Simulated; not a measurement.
**Md⁺ in [Xe] 4f14 5d10 5f13.25 6s1.75 6p6 7s1: an all-electron calculation**

What are the levels of the mendelevium ion Md+, how large are its shells, and how does its energy divide?

Method: Dirac Kohn-Sham, PBE, spin-unpolarised, spherical densities, point nucleus; open shells fill j = l - 1/2 first. Code: a radial shooting solver on a logarithmic mesh, Libxc functionals.

## 1. Starting point

| Quantity | Value |
| --- | --- |
| element | mendelevium (Z = 101) |
| charge | +1 |
| electrons | 100 |
| configuration | [Xe] 4f14 5d10 5f13.25 6s1.75 6p6 7s1 |

In the logs a row gives level, spin channel, occupation and eigenvalue; Etot, Ekin, Encl (electron-nucleus), Eh (Hartree) and Exc are energies, all in hartree; err is the last residual, it the number of iterations.

## 2. The calculation

Settings of this run:

```text
Z 101
configuration [Xe] 4f14 5d10 5f13.25 6s1.75 6p6 7s1
relativity Dirac
functional pbe,pbe
spin unpolarised
j_filling energy
nucleus point
c 137.035999084
```

Launch:

```
$ python run_ks.py task.json out
```

This one command runs every case of the session in turn.

Output:

```text
1s1/2   1   2.0000       -5374.54584691
2s1/2   1   2.0000       -1041.32710205
2p1/2   1   2.0000       -1006.28169657
2p3/2   1   4.0000        -779.52971970
3s1/2   1   2.0000        -270.45386104
3p1/2   1   2.0000        -254.67436847
3p3/2   1   4.0000        -201.14781300
3d3/2   1   4.0000        -177.42005130
3d5/2   1   6.0000        -167.24238344
4s1/2   1   2.0000         -72.58274433
4p1/2   1   2.0000         -65.31200464
4p3/2   1   4.0000         -50.71616918
4d3/2   1   4.0000         -39.55940359
4d5/2   1   6.0000         -36.98992450
4f5/2   1   6.0000         -22.28723526
4f7/2   1   8.0000         -21.56926929
5s1/2   1   2.0000         -16.87483627
5p1/2   1   2.0000         -13.87193074
5p3/2   1   4.0000         -10.06356346
5d3/2   1   4.0000          -5.75194503
5d5/2   1   6.0000          -5.19287484
5f5/2   1   6.0000          -0.48529038
5f7/2   1   7.2500          -0.40700856
6s1/2   1   1.7500          -2.51860403
6p1/2   1   2.0000          -1.63132677
6p3/2   1   4.0000          -1.06002093
7s1/2   1   1.0000          -0.35684163
Etot -35857.29154040231
Ekin 46884.6608452208
Encl -95333.92405477559
Eh 13164.65390150204
Exc -572.6822323495568
err 9.968454592278368e-09
it 16
```

Run time: 0.32 s. Hardware: 1 thread of Intel Xeon Platinum 8488C, shared host; peak memory 0.24 GiB.

Residual by iteration: 2.3e+01, 1.2e+01, 2.3e+00, 3.6e-01, 4.2e-01, 9.9e-03, 1.0e-02, 1.5e-03, 7.9e-04, 1.7e-04, 1.2e-05, 8.6e-07, 2.5e-08, 2.2e-08, 1.0e-08, 1.0e-08.

## 3. Radial structure

Radial moments (bohr):

```tsv
level	occupation	energy (eV)	<r>	outermost maximum (interpolated)	90 % within	nodes
1s1/2	2	-146249	0.01177	0.00674	0.0221	0
2s1/2	2	-28336	0.04852	0.0417	0.0775	1
2p1/2	2	-27382	0.03875	0.0289	0.0665	0
2p3/2	4	-21212	0.05031	0.0391	0.0819	0
3s1/2	2	-7359.4	0.1271	0.119	0.188	2
3p1/2	2	-6930.0	0.1188	0.109	0.181	1
3p3/2	4	-5473.5	0.1395	0.129	0.209	1
3d3/2	4	-4827.8	0.1196	0.0986	0.186	0
3d5/2	6	-4550.9	0.1255	0.104	0.194	0
4s1/2	2	-1975.1	0.2741	0.263	0.393	3
4p1/2	2	-1777.2	0.2712	0.258	0.393	2
4p3/2	4	-1380.1	0.3103	0.296	0.448	2
4d3/2	4	-1076.5	0.3037	0.282	0.449	1
4d5/2	6	-1006.5	0.3148	0.293	0.464	1
4f5/2	6	-606.47	0.2971	0.244	0.456	0
4f7/2	8	-586.93	0.3024	0.248	0.463	0
5s1/2	2	-459.19	0.5560	0.534	0.784	4
5p1/2	2	-377.47	0.5726	0.545	0.814	3
5p3/2	4	-273.84	0.6549	0.619	0.930	3
5d3/2	4	-156.52	0.7145	0.654	1.04	2
5d5/2	6	-141.31	0.7426	0.677	1.08	2
6s1/2	1.75	-68.535	1.231	1.12	1.75	5
6p1/2	2	-44.391	1.375	1.21	1.99	4
6p3/2	4	-28.845	1.668	1.44	2.44	4
5f5/2	6	-13.205	1.069	0.798	1.72	1
5f7/2	7.25	-11.075	1.115	0.816	1.82	1
7s1/2	1	-9.710	3.450	2.98	5.03	6
```

The radial density on a logarithmic grid:

```tsv
r (bohr)	4πr²ρ (e/bohr)
0.000496	17.19
0.000802	30.87
0.00129	52.87
0.00208	85.93
0.00333	125.9
0.00538	159.7
0.00870	164.1
0.0140	145.1
0.0225	161.8
0.0364	200.0
0.0584	166.0
0.0944	195.0
0.151	145.6
0.245	149.1
0.395	72.17
0.634	51.90
1.02	25.48
1.65	8.671
2.65	1.481
4.29	0.2452
```

Radial Coulomb (F) and exchange (G) integrals, eV:

```tsv
integral	shells	value
F0	7s1/2, 7s1/2	7.113
F0	7s1/2, 5f7/2	9.022
G3	7s1/2, 5f7/2	0.507
F0	7s1/2, 5f5/2	9.052
G3	7s1/2, 5f5/2	0.461
F0	7s1/2, 6p3/2	8.688
G1	7s1/2, 6p3/2	1.181
F0	5f7/2, 5f7/2	22.490
F2	5f7/2, 5f7/2	10.937
F4	5f7/2, 5f7/2	7.086
```

X-ray form factor f at sin θ/λ (1/Å): 0.05: 98.82, 0.15: 91.44, 0.25: 81.76, 0.4: 68.32, 0.6: 55.26, 1: 39.69, 1.5: 28.44.

## 4. What came out

```
                        quantity                   value
                    total energy     -35857.2915 hartree
exchange-correlation share of it                  1.60 %
                            −T/E                  1.3075
          highest occupied level        7s1/2, -9.710 eV
    most extended occupied level  7s1/2, <r> = 3.45 bohr
 radius at density 0.001 e/bohr³               4.33 bohr
    maxima of the radial density                       4
```

The radial density shows 4 maxima for 7 occupied principal shells; where shells overlap, one shows as a shoulder or not at all. −T/E is 1.308: with relativity the kinetic term as defined here no longer equals −E. This is not the tabulated ground configuration, so its levels and sizes aren't those of the ground state, and no measured value stands beside it.
